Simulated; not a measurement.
# B2C: the cost of one run

Computed with an electronic-structure code (DFT PBE, scalar-relativistic, plane waves, PAW, unless a step's input says otherwise).

3 further runs of the same task are left out: 3 set aside as unsound or not needed.

### Step 1. The structure to begin with

It takes space group P6_3/mmc (No. 194, hexagonal). The conventional cell has a = 3.130 Å, b = 3.130 Å, c = 5.031 Å, α = 90.00°, β = 90.00°, γ = 120.00°. Around B (site symmetry 3m) lie 4 B at 1.88 to 2.01 Å and 3 C at 2.07 Å. C (site symmetry -6m2) is surrounded by 12 B at 2.07 to 2.35 Å.

Coordinates:

```xyz
6
Lattice="3.1296 0.0000 0.0000 -1.5648 2.7103 0.0000 0.0000 0.0000 5.0313" Properties=species:S:1:pos:R:3 pbc="T T T"
B     0.0000    1.8069    2.2641
B     1.5648    0.9034    4.7797
B     0.0000    1.8069    0.2516
B     1.5648    0.9034    2.7672
C     0.0000    0.0000    1.2578
C     0.0000    0.0000    3.7735
```

This is candidate A: MgGa2 type (P6_3/mmc, No. 194).

(A quick probe on a coarse mesh, which set the mesh and smearing, is not shown.)

### Step 3. Coarse relaxation (candidate A)

Input file input.yaml:

```yaml
crystal:
  lattice:
    - [3.1296091035, 0.0, 0.0]
    - [-1.5648045518, 2.7103209875, 0.0]
    - [0.0, 0.0, 5.0312979782]
  atoms:
    - { symbol: B, position: [0.3333333333, 0.6666666667, 0.45] }
    - { symbol: B, position: [0.6666666667, 0.3333333333, 0.95] }
    - { symbol: B, position: [0.3333333333, 0.6666666667, 0.05] }
    - { symbol: B, position: [0.6666666667, 0.3333333333, 0.55] }
    - { symbol: C, position: [0.0, 0.0, 0.25] }
    - { symbol: C, position: [0.0, 0.0, 0.75] }
basis:
  ecutwfc: 420
kpoints:
  mp_grid: { grid: [6, 6, 4] }
hamiltonian:
  xc: pbe
scf:
  occupations: { method: gaussian, width: 0.1 }
  lower_state_search: "off"
output:
  forces: true
  stress: true
  eigenvalues: true
relax:
  adjacent_minimum: "off"
  f_tol: 0.04
  max_steps: 70
  cell: { stress_tol: 0.4 }
```

Command:

```
> dft run input.yaml --threads 1 --pin off --max-ram 2560MiB --backend cpu --events-out ev --progress --plain --runs-dir out
```

Q: Estimate wall time and peak memory on 1 thread of an x86-64 CPU, shared host.

About 32 s, with a peak of 0.33 GiB.
